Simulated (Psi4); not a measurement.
**SiClOF2 (SMILES [O][Si](F)(F)Cl) at UTPSS/def2-SVP**

Aim: the vertical doublet–quartet gap of SiClOF2 at UTPSS/def2-SVP, from 2 runs. 

The calculation is run with Psi4 1.11.

8 further runs of the same task are left out: 7 that didn't finish, 1 set aside as unsound or not needed.

## 1. Starting point

SiClOF2: 5 atoms, total charge 0, spin state doublet. As SMILES, `[O][Si](F)(F)Cl`. The shape is that of a PBE0-D4/def2-TZVP optimisation.

Bond lengths: O1–Si2 1.641 Å, Si2–F3 1.569 Å, Si2–F4 1.569 Å, Si2–Cl5 2.005 Å. Angles: O1–Si2–F3 112.3°, O1–Si2–F4 112.3°, O1–Si2–Cl5 102.8°, F3–Si2–F4 106.3°, F3–Si2–Cl5 111.7°, F4–Si2–Cl5 111.7°.

## 2. A single-point energy at UTPSS/def2-SVP

Input file calc.in:

```
memory 2200 mb

molecule mol {
  0 2
  O     -0.173100     0.048700     1.622400
  Si     0.071000    -0.092200     0.005600
  F     -0.374600    -1.493300    -0.542700
  F      1.581700     0.074400    -0.383900
  Cl    -1.055100     1.388700    -0.742800
  units angstrom
  symmetry c1
}

set globals {
  basis def2-SVP
  reference uks
  puream true
  e_convergence 1e-09
  d_convergence 1e-08
  scf_type pk
  dft_radial_points 99
  dft_spherical_points 590
  maxiter 100
}

energy_value, wavefunction = energy('tpss', return_wfn=True)
oeprop(wavefunction, 'MAYER_INDICES', 'MULLIKEN_CHARGES', 'QUADRUPOLE')
```

The run is started by

```sh
$ psi4 -i calc.in -o calc.out -n 1
```

calc.out:

```text
[...]
  Running in c1 symmetry.
[...]
  Nuclear repulsion =  309.297036644550076
[...]
  Multiplicity = 2
[...]
  Nalpha       = 29
  Nbeta        = 28
[...]
    Number of basis functions: 78
[...]
   @UKS iter   1: -1023.79894576194226    2.15450e-01   1.27456e-02 ADIIS/DIIS
[...]
   @UKS iter  18: -1024.32331796322910   -4.54747e-13   3.11155e-09 DIIS
[...]
   @S^2 Observed:                7.520584890E-01
[...]
    Orbital Energies [Eh]
    ---------------------
    Alpha Occupied:
       1A   -100.996774     2A    -65.810257     3A    -24.455110
       4A    -24.455043     5A    -18.980573     6A     -9.272965
       7A     -7.056953     8A     -7.051272     9A     -7.049625
      10A     -5.244442    11A     -3.624766    12A     -3.623492
      13A     -3.622627    14A     -1.149966    15A     -1.128352
      16A     -0.949143    17A     -0.802507    18A     -0.534674
      19A     -0.480296    20A     -0.457967    21A     -0.448276
      22A     -0.420553    23A     -0.410753    24A     -0.406085
      25A     -0.383771    26A     -0.373652    27A     -0.347697
      28A     -0.327749    29A     -0.303697
    Alpha Virtual:
[...]
  @UKS Final Energy: -1024.32331796322910
   => Energetics <=
    Nuclear Repulsion Energy =            309.2970366445500758
    One-Electron Energy =               -2033.6832990767125011
    Two-Electron Energy =                 778.9324282036220666
    DFT Exchange-Correlation Energy =     -78.8694837346887709
    Empirical Dispersion Energy =           0.0000000000000000
    VV10 Nonlocal Energy =                  0.0000000000000000
    Total Energy =                      -1024.3233179632291012
[...]
 Multipole Moments:
 ------------------------------------------------------------------------------------
     Multipole            Electronic (a.u.)      Nuclear  (a.u.)        Total (a.u.)
 ------------------------------------------------------------------------------------
 L = 1.  Multiply by 2.5417464519 to convert [e a0] to [Debye]
 Dipole X            :          0.4982312           -0.5221094           -0.0238782
 Dipole Y            :         -0.4884556            0.5355367            0.0470811
 Dipole Z            :         -1.3135671            1.1473129           -0.1662542
 Magnitude           :                                                    0.1744341
 L = 2.  Multiply by 1.3450342976 to convert [e a0^2] to [Debye ang]
 Quadrupole XX       :       -179.5334166          150.1213100          -29.4121066
 Quadrupole XY       :         63.2405001          -63.1165556            0.1239445
[...]
  Mulliken Charges: (a.u.)
   Center  Symbol    Alpha    Beta     Spin     Total
       1     O     4.58092  3.65328  0.92764 -0.23420
       2    SI     6.52206  6.53327 -0.01121  0.94467
       3     F     4.63918  4.61909  0.02010 -0.25827
       4     F     4.63912  4.61904  0.02008 -0.25816
       5    CL     8.61871  8.57533  0.04339 -0.19404
   Total alpha = 29.00000, Total beta = 28.00000, Total charge =  0.00000
  Mayer Bond Indices:
  Total Bond Index:
[...]
```

Wall time 56 s (1 thread of AMD EPYC 7R43 (Zen 3), shared host); peak memory 1.4 GiB.

## 3. The quartet: energy and gradient at UTPSS/def2-SVP

Input file job.in:

```
memory 2.2 GB

molecule system {
  0 4
  O     -0.173100     0.048700     1.622400
  Si     0.071000    -0.092200     0.005600
  F     -0.374600    -1.493300    -0.542700
  F      1.581700     0.074400    -0.383900
  Cl    -1.055100     1.388700    -0.742800
  units angstrom
  symmetry c1
  no_reorient
  no_com
}

set reference uks
set puream true
set e_convergence 1e-09
set d_convergence 1e-08
set scf_type pk
set dft_radial_points 99
set dft_spherical_points 590
set maxiter 100

gradient('tpss/def2-SVP')
print_variables()
```

The run is started by

```sh
$ psi4 -n 1 job.in job.out
```

job.out, cut to the lines that bear on the results:

```text
[...]
  Running in c1 symmetry.
[...]
  Nuclear repulsion =  309.297036644550076
[...]
  Multiplicity = 4
[...]
  Nalpha       = 30
  Nbeta        = 27
[...]
    Number of basis functions: 78
[...]
   @UKS iter   1: -1023.15293746373004    8.61458e-01   1.49468e-02 DIIS/ADIIS
[...]
   @UKS iter  25: -1024.02662695882259   -5.91172e-12   7.15387e-09 DIIS
[...]
   @S^2 Observed:                3.755372148E+00
[...]
  @UKS Final Energy: -1024.02662695882259
   => Energetics <=
    Nuclear Repulsion Energy =            309.2970366445500758
    One-Electron Energy =               -2033.3346800474273550
    Two-Electron Energy =                 778.8277375223278796
    DFT Exchange-Correlation Energy =     -78.8167210782732184
    Empirical Dispersion Energy =           0.0000000000000000
    VV10 Nonlocal Energy =                  0.0000000000000000
    Total Energy =                      -1024.0266269588225896
[...]
 Multipole Moments:
 ------------------------------------------------------------------------------------
     Multipole            Electronic (a.u.)      Nuclear  (a.u.)        Total (a.u.)
 ------------------------------------------------------------------------------------
 L = 1.  Multiply by 2.5417464519 to convert [e a0] to [Debye]
 Dipole X            :         13.6615594          -14.1041599           -0.4426005
 Dipole Y            :        -18.2456291           18.7774526            0.5318235
 Dipole Z            :         15.1517740          -14.9465998            0.2051742
 Magnitude           :                                                    0.7216840
[...]
  -Total Gradient:
     Atom            X                  Y                   Z
    ------   -----------------  -----------------  -----------------
       1        0.020025467671    -0.014206635210    -0.106500390551
       2       -0.036314650084     0.041108611352     0.043171955889
       3        0.020840948546     0.072819824778     0.018898102598
       4       -0.077215509798    -0.005661992128     0.010985072098
       5        0.072713867709    -0.094109280931     0.033362248730
[...]
```

It took 86 s on 1 thread of AMD EPYC 7R43 (Zen 3), shared host; peak memory 1.5 GiB.

## 4. What came out

At UTPSS/def2-SVP:

| quantity | value |
| --- | --- |
| doublet: total energy | -1024.32332 Eh |
| doublet: dipole moment | 0.44 D |
| doublet: HOMO energy (highest over α and β) | -7.94 eV |
| doublet: LUMO energy (lowest over α and β) | -7.21 eV |
| doublet: ⟨S²⟩ | 0.752 |
| quartet: total energy | -1024.02663 Eh |
| quartet: dipole moment | 1.83 D |
| quartet: HOMO energy (highest over α and β) | -0.46 eV |
| quartet: ⟨S²⟩ | 3.755 |
| quartet: largest force on an atom | 6.352 eV/Å |
| vertical energy of the quartet above the doublet | 8.073 eV |

At this shape the quartet lies 8.07 eV (186 kcal/mol) above the doublet.
